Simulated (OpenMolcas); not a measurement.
**C3H8Si (SMILES CC(C)[SiH]): a chain of runs**

Wanted: a single-point energy (HF/ANO-RCC-MB), then a single-point energy (CASSCF(2,2)/ANO-RCC-VDZP), then an energy scan (CASPT2(2,2)/ANO-RCC-VDZP), then the energy along one coordinate (SC-NEVPT2(2,2)/ANO-RCC-VDZP), then the energy along one coordinate (MC-PDFT[tPBE](2,2)/ANO-RCC-VDZP) of C3H8Si. 

Program for the calculation: OpenMolcas 26.06.

### Step 1. The molecule

C3H8Si has 12 atoms, charge 0, and is taken as a singlet. As SMILES, `CC(C)[SiH]`. Geometry: relaxed at PBE0-D4/def2-TZVP. This is one conformer, not always the lowest.

Bond lengths: C1–C2 1.513 Å, C2–C3 1.532 Å, C2–Si4 1.900 Å, C1–H5 1.093 Å, C1–H6 1.093 Å, C1–H7 1.096 Å, C2–H8 1.091 Å, C3–H9 1.089 Å, C3–H10 1.146 Å, C3–H11 1.090 Å, Si4–H12 1.529 Å. Some angles: C1–C2–C3 114.4°, C1–C2–Si4 122.7°, C3–C2–Si4 84.0°, C1–C2–H8 111.2°, C3–C2–H8 110.2°, Si4–C2–H8 111.4°, C2–C1–H5 111.1°, C2–C1–H6 110.7°, C2–C1–H7 112.0°, C2–C3–H9 112.0°.

### Step 2. A single-point energy at HF/ANO-RCC-MB (DKH2) (run 1)

struct.xyz

```xyz
12

C     -0.253100     0.907000    -1.062800
C      0.097600    -0.436300    -0.460200
C      0.789900    -0.357500     0.904100
Si    -1.169000    -1.505700     0.467600
H     -0.840100     0.787500    -1.976500
H     -0.850600     1.498900    -0.364400
H      0.640200     1.486400    -1.322400
H      0.694200    -1.034400    -1.150400
H      0.750400     0.645900     1.325000
H      0.284700    -1.010900     1.698600
H      1.807500    -0.747500     0.908500
H     -1.874800    -0.288600     1.067000
```

step1.input

```
* C3H8Si Hartree-Fock

&gateway
 coord=struct.xyz
 basis=ANO-RCC-MB
 group=NoSym

&seward

&scf
 prorbitals=0

&localisation
 occupied
 freeze
 pipek-mezey

&localisation
 fileorb=$Project.LocOrb
 virtual
 pipek-mezey
```

The run is started by

```bash
$ export MOLCAS_MEM=1860
$ pymolcas step1.input > step1.log
```

The log of the run, cut to the lines that bear on the results:

```text
--- Start Module: gateway ---
[...]
--- Stop Module: gateway /rc=_RC_ALL_IS_WELL_ ---
[...]
      Basis functions           32
[...]
       Convergence after  11 Iterations
[...]
::    Total SCF energy                               -407.5812280248
[...]
      Total spin, S                                     0.0000000000
[...]
      Total electronic charge=   40.000000
      Total            charge=   -0.000000
[...]
      Dipole Moment (debye):
      Origin of the operator (angstrom)=   -0.3398   -0.5472    0.0811
                   X=  7.2305E-01               Y=  8.8896E-01               Z= -1.0100E-01           Total=  1.1503E+00
      Quadrupole Moment (debye*angstrom):
[...]
--- Start Module: localisation ---
[...]
--- Stop Module: localisation /rc=_RC_ALL_IS_WELL_ ---
--- Start Module: localisation ---
[...]
--- Stop Module: localisation /rc=_RC_ALL_IS_WELL_ ---
[...]
```

Wall time 6 s (1 thread of Intel Xeon Platinum 8259CL at 2.50GHz (Skylake/Cascade Lake), shared host); peak memory 0.38 GiB.

### Step 3. The energy at CASSCF(2,2)/ANO-RCC-VDZP (DKH2, RICD fitting) (run 2)

struct.xyz is that of step 2.

step2.inp

```
&gateway
  coord = struct.xyz
  basis = ANO-RCC-MB
  group = NoSym

&seward

&rasscf
  fileorb = $CurrDir/step1.LocOrb
  alter = 2
  1 14 20
  1 21 29
  spin = 1
  nactel = 2 0 0
  inactive = 19
  ras2 = 2
  orblisting = Nothing
>>> COPY $Project.RunFile RUNFIL1
>>> COPY $Project.RasOrb INPORB

&gateway
  coord = struct.xyz
  basis = ANO-RCC-VDZP
  group = NoSym
  ricd

&seward
>>> COPY $Project.RunFile RUNFIL2

&expbas

&rasscf
  fileorb = $Project.ExpOrb
  spin = 1
  nactel = 2 0 0
  inactive = 19
  ras2 = 2
  orblisting = Nothing
```

The run is started by

```bash
$ export MOLCAS_MEM=1860
$ pymolcas step2.inp > step2.log
```

The log of the run, cut to the lines that bear on the results:

```text
--- Start Module: gateway ---
[...]
      Basis functions           32
[...]
      Number of active orbitals                  2
[...]
      Spin quantum number                      0.0
[...]
      Active orbitals                            2
[...]
      Number of CSFs                             3
[...]
      Number of root(s) required                 1
[...]
      Convergence after  8 iterations
[...]
      printout of CI-coefficients larger than  0.05 for root  1
      energy=    -407.595651
      conf/sym  11     Coeff  Weight
             1  20   0.99546 0.99093
             3  02  -0.09522 0.00907
      Natural orbitals and occupation numbers for root  1
      sym 1:   1.981866   0.018134
      ************************************************************************************************************************
      *                                                    Final results                                                     *
[...]
::    RASSCF root number  1 Total energy:   -407.59565062
[...]
      Basis functions          100
[...]
      Convergence after 12 iterations
[...]
::    RASSCF root number  1 Total energy:   -407.82994140
[...]
      Total electronic charge=   40.000000
      Total            charge=   -0.000000
[...]
```

Wall time 17 s (1 thread of Intel Xeon Platinum 8259CL at 2.50GHz (Skylake/Cascade Lake), shared host); peak memory 0.38 GiB.

[end of part 1 of 4]
